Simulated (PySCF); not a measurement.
# C6H16N: the cost of one run

The runs use PySCF 2.14.0, with density-fitted response routines of our own; the level of theory stands in each step. All values are computed, except where a source is named. Atoms count from 0, in the outputs and in this text.

**1. Starting geometry**

23 atoms, charge 1, multiplicity 1; geometry from: GFN2-xTB.

Bonds of the start (Å): C0–C1 1.53, C1–C2 1.53, C2–N3 1.50, N3–C4 1.48, N3–C5 1.47, N3–C6 1.47, C0–H7 1.08, C0–H8 1.09, C0–H9 1.09, C1–H10 1.09, C1–H11 1.09, C2–H12 1.09, C2–H13 1.09, C4–H14 1.09, C4–H15 1.09, C4–H16 1.09, C5–H17 1.09, C5–H18 1.09, C5–H19 1.09, C6–H20 1.09, C6–H21 1.09, C6–H22 1.09.

**2. Optimising the geometry at PBE0-D3(BJ)/def2-SVP**

The job: settings as JSON, then the geometry in Å.

```
{"job": {"xc": "PBE0", "basis": "def2-SVP", "d3": "d3bj", "grid": 1, "kind": "geom"}, "charge": 1, "multiplicity": 1}
C      2.876720     0.183070    -0.757620
C      1.527270     0.684310    -0.248270
C      0.526280    -0.469060    -0.269340
N     -0.860040    -0.159170     0.199120
C     -1.664060    -1.393130     0.099390
C     -0.851110     0.288730     1.602730
C     -1.478530     0.879600    -0.645560
H      2.796940    -0.185110    -1.774590
H      3.598050     0.993960    -0.746480
H      3.257000    -0.618370    -0.126000
H      1.199360     1.500830    -0.888830
H      1.660950     1.066120     0.765240
H      0.910320    -1.277440     0.356530
H      0.449840    -0.843770    -1.293580
H     -1.694830    -1.742610    -0.932000
H     -1.234000    -2.176600     0.719320
H     -2.683420    -1.206960     0.433460
H     -0.351920    -0.448920     2.228500
H     -1.871500     0.416220     1.960240
H     -0.332540     1.239780     1.697360
H     -2.518020     1.025080    -0.356500
H     -1.445980     0.581420    -1.691950
H     -0.954800     1.825790    -0.532450
```

**Question.** How long does this first job take on 8 threads of Intel Xeon 6975P-C (Granite Rapids), shared host?

About 20 s.
